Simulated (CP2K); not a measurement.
# GFN1-xTB run of C3H7BO (SMILES B/C(O)=C/C)

What is the energy difference between two shapes of C3H7BO at GFN1-xTB? 

The results are computed with CP2K 2026.2.

2 further runs of the same task are left out: 2 set aside as unsound or not needed.

## Step 1: The system as given

C3H7BO has 12 atoms, charge 0, and is taken as a singlet. SMILES: `B/C(O)=C/C`. Geometry: relaxed at GFN2-xTB. This is one conformer, not always the lowest.

Bond lengths: B1–C2 1.532 Å, C2–O3 1.384 Å, C2–C4 1.352 Å, C4–C5 1.489 Å, B1–H6 1.167 Å, B1–H7 1.173 Å, O3–H8 0.962 Å, C4–H9 1.077 Å, C5–H10 1.090 Å, C5–H11 1.086 Å, C5–H12 1.090 Å. Some angles: B1–C2–O3 121.0°, B1–C2–C4 122.8°, O3–C2–C4 116.2°, C2–C4–C5 123.3°, C2–B1–H6 119.7°, C2–B1–H7 120.1°, C2–O3–H8 108.7°, C2–C4–H9 118.3°, C5–C4–H9 118.4°, C4–C5–H10 109.8°.

## Step 2: A single-point energy at GFN1-xTB

The input, calc.inp:

```
&GLOBAL
  PROJECT_NAME calc
  RUN_TYPE ENERGY
  PRINT_LEVEL MEDIUM
&END GLOBAL

&FORCE_EVAL
  METHOD QS
  &DFT
    CHARGE 0
    MULTIPLICITY 1
    # Quickstep
    &QS
      METHOD XTB
      EPS_DEFAULT 1.0E-10
      &XTB
        GFN_TYPE TBLITE
        &TBLITE
          METHOD GFN1
        &END TBLITE
        CHECK_ATOMIC_CHARGES F
      &END XTB
    &END QS
    # isolated system
    &POISSON
      PERIODIC NONE
      POISSON_SOLVER ANALYTIC
    &END POISSON
    # self-consistent field
    &SCF
      SCF_GUESS ATOMIC
      EPS_SCF 1.0E-07
      MAX_SCF 150
      ADDED_MOS 2
      &DIAGONALIZATION
        ALGORITHM STANDARD
      &END DIAGONALIZATION
      &MIXING
        METHOD DIRECT_P_MIXING
        ALPHA 0.4
      &END MIXING
      &SMEAR ON
        METHOD FERMI_DIRAC
        ELECTRONIC_TEMPERATURE [K] 300
      &END SMEAR
    &END SCF
    # extra output
    &PRINT
      &MOMENTS
        PERIODIC F
        REFERENCE COM
        MAX_MOMENT 1
      &END MOMENTS
      &MO ON
        ENERGIES T
        OCCUPATION_NUMBERS T
        NDIGITS 6
        &EACH
          QS_SCF 0
        &END EACH
        ADD_LAST NUMERIC
      &END MO
      &HIRSHFELD OFF
      &END HIRSHFELD
    &END PRINT
  &END DFT
  # atoms, cell and kinds
  &SUBSYS
    &CELL
      ABC [angstrom] 11.5 12.5 11.7
      PERIODIC NONE
    &END CELL
    &COORD
      B     -0.769260     1.631410     1.015720
      C     -0.395250     0.274020     0.411830
      O     -1.054250    -0.881620     0.793420
      C      0.582740     0.125850    -0.510400
      C      0.955320    -1.188630    -1.101520
      H     -0.199170     2.591860     0.677540
      H     -1.624400     1.704370     1.815070
      H     -1.721380    -0.655110     1.448720
      H      1.119080     1.003050    -0.832280
      H      0.082110    -1.645090    -1.568100
      H      1.748390    -1.089670    -1.836710
      H      1.276080    -1.870440    -0.313300
    &END COORD
    &TOPOLOGY
      &CENTER_COORDINATES
      &END CENTER_COORDINATES
    &END TOPOLOGY
  &END SUBSYS
&END FORCE_EVAL
```

Run with:

```bash
$ OMP_NUM_THREADS=1 cp2k.psmp -i calc.inp -o calc.out
```

What it wrote:

```text
CP2K| version string:                                       CP2K version 2026.2
[...]
 GLOBAL| Method name                                                        CP2K
[...]
 GLOBAL| Run type                                                         ENERGY
[...]
                             - Atoms:                                         12
[...]
                             - Spherical basis functions:                     34
[...]
 Number of electrons:                                                         28
[...]
  *** SCF run converged in    14 steps ***
[...]
  Fermi energy:                                                -0.34012521605355
[...]
 TB_DIPOLE| Moment [Debye]          0.09673422       0.32267010      -0.02111813
 TB_DIPOLE| Derivative [a.u.]       0.00000000       0.00000000       0.00000000
[...]
 ENERGY| Total FORCE_EVAL ( QS ) energy [hartree]            -16.160869520337062
[...]
```

It took 0.44 s on 1 thread of Arm Neoverse N1, shared host; peak memory 0.14 GiB.

## Step 3: The distorted shape, same level

The input, mol.inp:

```
&GLOBAL
  PROJECT_NAME mol
  RUN_TYPE ENERGY
  PRINT_LEVEL MEDIUM
&END GLOBAL

&FORCE_EVAL
  METHOD QUICKSTEP
  &DFT
    &QS
      METHOD XTB
      EPS_DEFAULT 1.0E-10
      &XTB
        GFN_TYPE TBLITE
        &TBLITE
          METHOD GFN1
        &END TBLITE
        CHECK_ATOMIC_CHARGES F
      &END XTB
    &END QS
    &POISSON
      PERIODIC NONE
      POISSON_SOLVER ANALYTIC
    &END POISSON
    &SCF
      SCF_GUESS ATOMIC
      EPS_SCF 1.0E-07
      MAX_SCF 150
      ADDED_MOS 2
      &DIAGONALIZATION
        ALGORITHM STANDARD
      &END DIAGONALIZATION
      &MIXING
        METHOD DIRECT_P_MIXING
        ALPHA 0.4
      &END MIXING
      &SMEAR ON
        METHOD FERMI_DIRAC
        ELECTRONIC_TEMPERATURE [K] 300
      &END SMEAR
    &END SCF
    &PRINT
      &MOMENTS
        PERIODIC F
        REFERENCE COM
        MAX_MOMENT 1
      &END MOMENTS
      &MO ON
        ENERGIES T
        OCCUPATION_NUMBERS T
        NDIGITS 6
        &EACH
          QS_SCF 0
        &END EACH
        ADD_LAST NUMERIC
      &END MO
      &HIRSHFELD OFF
      &END HIRSHFELD
    &END PRINT
  &END DFT
  &SUBSYS
    &CELL
      ABC 11.5 12.4 11.9
      PERIODIC NONE
    &END CELL
    &COORD
      B     -0.595861     1.556099     1.091222
      C     -0.235274     0.213771     0.425745
      O     -0.996703    -0.826410     0.861816
      C      0.609460     0.066771    -0.571256
      C      0.861149    -1.289436    -1.106357
      H     -0.160585     2.524199     0.637030
      H     -1.791936     1.665689     1.907680
      H     -1.750551    -0.569752     1.274116
      H      1.211821     1.066153    -0.715925
      H      0.111837    -1.646414    -1.595253
      H      1.755210    -1.162890    -1.990367
      H      1.224625    -1.860465    -0.315178
    &END COORD
    &TOPOLOGY
      &CENTER_COORDINATES
      &END CENTER_COORDINATES
    &END TOPOLOGY
  &END SUBSYS
&END FORCE_EVAL
```

Run with:

```bash
$ OMP_NUM_THREADS=1 cp2k.psmp mol.inp > mol.out
```

What it wrote:

```text
CP2K| version string:                                       CP2K version 2026.2
[...]
 GLOBAL| Method name                                                        CP2K
[...]
 GLOBAL| Run type                                                         ENERGY
[...]
                             - Atoms:                                         12
[...]
                             - Spherical basis functions:                     34
[...]
 Number of electrons:                                                         28
[...]
  *** SCF run converged in    12 steps ***
[...]
  Fermi energy:                                                -0.34213738839947
[...]
 TB_DIPOLE| Moment [Debye]          0.23504326       0.20290165      -0.43883040
 TB_DIPOLE| Derivative [a.u.]       0.00000000       0.00000000       0.00000000
[...]
 ENERGY| Total FORCE_EVAL ( QS ) energy [hartree]            -16.090688616897715
[...]
```

It took 0.42 s on 1 thread of Arm Neoverse N1, shared host; peak memory 0.14 GiB.

## Step 4: Outcome

At GFN1-xTB:

```
                                                  quantity         value
                                 first shape: total energy  -16.16087 Eh
    first shape: dipole moment (from atomic charges alone)        0.34 D
                                  first shape: HOMO energy     -11.32 eV
                                  first shape: LUMO energy      -8.36 eV
                                first shape: HOMO–LUMO gap       2.96 eV
                             distorted shape: total energy  -16.09069 Eh
distorted shape: dipole moment (from atomic charges alone)        0.54 D
                              distorted shape: HOMO energy     -11.48 eV
                              distorted shape: LUMO energy      -8.41 eV
                            distorted shape: HOMO–LUMO gap       3.07 eV
                    energy change with the atoms displaced      1.910 eV
```

**Reading.** With the atoms displaced the energy rises by 1.91 eV (184 kJ/mol). The first shape isn't relaxed at this level, so the change isn't measured from a minimum. The dipole (first shape) comes from point charges on the atoms alone, without atomic dipoles, so it is partial. The dipole (distorted shape) comes from point charges on the atoms alone, without atomic dipoles, so it is partial.
